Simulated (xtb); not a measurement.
**GFN2-xTB run of C2H7N2Si (SMILES [H]/N=C/CN[SiH2])**

Aim: the vertical doublet–quartet gap of C2H7N2Si at GFN2-xTB, from 2 runs. 

Program for the calculation: xtb 6.7.1.

11 further runs of the same task are left out: 11 set aside as unsound or not needed.

**1. Starting point**

C2H7N2Si: 12 atoms, total charge 0, spin state doublet. As SMILES, `[H]/N=C/CN[SiH2]`. The coordinates come from a GFN2-xTB relaxation. This is one conformer, not always the lowest.

Bond lengths: N1–C2 1.253 Å, C2–C3 1.499 Å, C3–N4 1.439 Å, N4–Si5 1.717 Å, N1–H6 1.018 Å, C2–H7 1.100 Å, C3–H8 1.098 Å, C3–H9 1.095 Å, N4–H10 1.010 Å, Si5–H11 1.462 Å, Si5–H12 1.455 Å. Some angles: N1–C2–C3 120.7°, C2–C3–N4 111.2°, C3–N4–Si5 125.2°, N1–C2–H7 125.6°, C3–C2–H7 113.7°, C2–N1–H6 115.7°, C2–C3–H8 108.8°, C2–C3–H9 108.1°, N4–C3–H8 112.7°, N4–C3–H9 107.9°.

**2. Energy and forces at GFN2-xTB**

Input file .CHRG:

```
0
```

Input file .UHF:

```
1
```

Input file input.xyz:

```xyz
12

N     -0.89891000     1.84578000     1.71448000
C     -0.47245000     1.38926000     0.62797000
C      0.28881000     0.09833000     0.58585000
N     -0.12692000    -0.71485000    -0.52683000
Si     0.93029000    -1.54276000    -1.59689000
H     -1.40142000     2.72933000     1.65596000
H     -0.61518000     1.85049000    -0.35992000
H      0.17284000    -0.41223000     1.55065000
H      1.35011000     0.33388000     0.45212000
H     -1.09937000    -0.98064000    -0.46450000
H      1.77152000    -2.55275000    -0.95643000
H      0.10069000    -2.04385000    -2.68248000
```

Launch:

```sh
$ xtb input.xyz --json --gfn 2 --grad | tee input.out
```

Standard output:

```text
* xtb version 6.7.1
[...]
          :  # basis functions                  33          :
[...]
          :  # electrons                        29          :
[...]
          :  Hamiltonian                  GFN2-xTB          :
[...]
          :  net charge                          0          :
          :  unpaired electrons                  1          :
[...]
   *** convergence criteria satisfied after 12 iterations ***
[...]
         ::                     SUMMARY                     ::
         :::::::::::::::::::::::::::::::::::::::::::::::::::::
         :: total energy             -15.337552617950 Eh    ::
         :: gradient norm              0.000536021434 Eh/a0 ::
         :: HOMO-LUMO gap              0.808410916418 eV    ::
         ::.................................................::
         :: SCC energy               -15.533555923595 Eh    ::
         :: -> isotropic ES            0.024890199925 Eh    ::
         :: -> anisotropic ES          0.002644058325 Eh    ::
         :: -> anisotropic XC          0.016070626872 Eh    ::
         :: -> dispersion             -0.007232007584 Eh    ::
         :: repulsion energy           0.196003305645 Eh    ::
         :: add. restraining           0.000000000000 Eh    ::
         :: total charge              -0.000000000000 e     ::
         :::::::::::::::::::::::::::::::::::::::::::::::::::::
[...]
        15        1.0000           -0.2713790              -7.3846 (HOMO)
        16        0.0000           -0.2416705              -6.5762 (LUMO)
[...]
     #   Z          covCN         q      C6AA      α(0)
     1   7 N        1.777    -0.307    28.779     7.944
     2   6 C        2.815     0.092    25.940     8.345
     3   6 C        3.767     0.013    20.398     6.437
     4   7 N        2.593    -0.332    28.554     7.936
     5  14 Si       2.688     0.340   182.200    29.645
     6   1 H        0.860     0.145     1.436     1.877
     7   1 H        0.923     0.008     2.927     2.676
     8   1 H        0.924     0.045     2.389     2.417
     9   1 H        0.924     0.046     2.377     2.411
    10   1 H        0.861     0.131     1.534     1.940
    11   1 H        0.919    -0.080     4.914     3.467
    12   1 H        0.920    -0.100     5.560     3.688
[...]
     #   Z sym  total        # sym  WBO       # sym  WBO       # sym  WBO
 ---------------------------------------------------------------------------
     1   7 N    3.028 --     2 C    1.967     6 H    0.951
     2   6 C    3.963 --     1 N    1.967     3 C    1.008     7 H    0.944
     3   6 C    3.987 --     4 N    1.033     2 C    1.008     8 H    0.961
                             9 H    0.954
     4   7 N    3.256 --     5 Si   1.126     3 C    1.033    10 H    0.963
     5  14 Si   2.923 --     4 N    1.126    11 H    0.889    12 H    0.883
     6   1 H    0.978 --     1 N    0.951
     7   1 H    1.000 --     2 C    0.944
     8   1 H    0.998 --     3 C    0.961
     9   1 H    0.998 --     3 C    0.954
    10   1 H    0.983 --     4 N    0.963
    11   1 H    0.991 --     5 Si   0.889
    12   1 H    0.989 --     5 Si   0.883
[...]
molecular dipole:
                 x           y           z       tot (Debye)
 q only:        0.302      -0.073      -0.414
   full:       -0.094      -0.056      -0.466       1.215
molecular quadrupole (traceless):
[...]
          | TOTAL ENERGY              -15.337552617950 Eh   |
          | GRADIENT NORM               0.000536021434 Eh/α |
          | HOMO-LUMO GAP               0.808410916418 eV   |
           -------------------------------------------------
[...]
```

Standard error:

```text
normal termination of xtb
```

Wall time 0.051 s (1 thread of Intel Xeon Platinum 8259CL at 2.50GHz (Skylake/Cascade Lake), shared host).

**3. The quartet, same level**

Input file xtb.inp:

```
$chrg 0
$spin 3
$end
```

Input file coord:

```
$coord angs
    -0.8989100     1.8457800     1.7144800  N
    -0.4724500     1.3892600     0.6279700  C
     0.2888100     0.0983300     0.5858500  C
    -0.1269200    -0.7148500    -0.5268300  N
     0.9302900    -1.5427600    -1.5968900  Si
    -1.4014200     2.7293300     1.6559600  H
    -0.6151800     1.8504900    -0.3599200  H
     0.1728400    -0.4122300     1.5506500  H
     1.3501100     0.3338800     0.4521200  H
    -1.0993700    -0.9806400    -0.4645000  H
     1.7715200    -2.5527500    -0.9564300  H
     0.1006900    -2.0438500    -2.6824800  H
$end
```

Launch:

```sh
$ xtb coord --input xtb.inp --grad --json --gfn 2 --parallel 1 | tee xtb.out
```

Standard output (excerpt; [...] marks lines left out):

```text
* xtb version 6.7.1
[...]
          :  # basis functions                  33          :
[...]
          :  # electrons                        29          :
[...]
          :  Hamiltonian                  GFN2-xTB          :
[...]
          :  net charge                          0          :
          :  unpaired electrons                  3          :
[...]
   *** convergence criteria satisfied after 16 iterations ***
[...]
         ::                     SUMMARY                     ::
         :::::::::::::::::::::::::::::::::::::::::::::::::::::
         :: total energy             -15.182718280063 Eh    ::
         :: gradient norm              0.158921168615 Eh/a0 ::
         :: HOMO-LUMO gap              1.050600510436 eV    ::
         ::.................................................::
         :: SCC energy               -15.378721585708 Eh    ::
         :: -> isotropic ES            0.023398420478 Eh    ::
         :: -> anisotropic ES          0.004342690300 Eh    ::
         :: -> anisotropic XC          0.009137597092 Eh    ::
         :: -> dispersion             -0.007143886996 Eh    ::
         :: repulsion energy           0.196003305645 Eh    ::
         :: add. restraining           0.000000000000 Eh    ::
         :: total charge              -0.000000000000 e     ::
         :::::::::::::::::::::::::::::::::::::::::::::::::::::
[...]
        16        1.0000           -0.2013626              -5.4794 (HOMO)
        17                         -0.1627538              -4.4288 (LUMO)
[...]
molecular dipole:
                 x           y           z       tot (Debye)
 q only:        0.237      -0.256      -0.558
   full:       -0.219      -0.271      -0.350       1.255
molecular quadrupole (traceless):
[...]
          | TOTAL ENERGY              -15.182718280063 Eh   |
          | GRADIENT NORM               0.158921168615 Eh/α |
          | HOMO-LUMO GAP               1.050600510436 eV   |
           -------------------------------------------------
[...]
```

Standard error:

```text
normal termination of xtb
```

Wall time 0.055 s (1 thread of Intel Xeon Platinum 8259CL at 2.50GHz (Skylake/Cascade Lake), shared host).

**4. What came out**

At GFN2-xTB:

```
                                        quantity          value
                           doublet: total energy   -15.33755 Eh
                          doublet: dipole moment         1.22 D
            doublet: HOMO energy (partly filled)       -7.38 eV
                            doublet: LUMO energy       -6.58 eV
                      doublet: dispersion energy  -18.99 kJ/mol
               doublet: largest force on an atom     0.014 eV/Å
         doublet: mean polarisability (D4 model)     78.8 bohr³
                           quartet: total energy   -15.18272 Eh
                          quartet: dipole moment         1.25 D
            quartet: HOMO energy (partly filled)       -5.48 eV
                            quartet: LUMO energy       -4.43 eV
                      quartet: dispersion energy  -18.76 kJ/mol
               quartet: largest force on an atom     5.808 eV/Å
         quartet: mean polarisability (D4 model)     78.5 bohr³
vertical energy of the quartet above the doublet       4.213 eV
```

The method runs without spin polarisation, so open shells lack the exchange term that lowers high spin: such gaps come out too high and can have the wrong sign. At this shape the quartet lies 4.21 eV (97 kcal/mol) above the doublet.
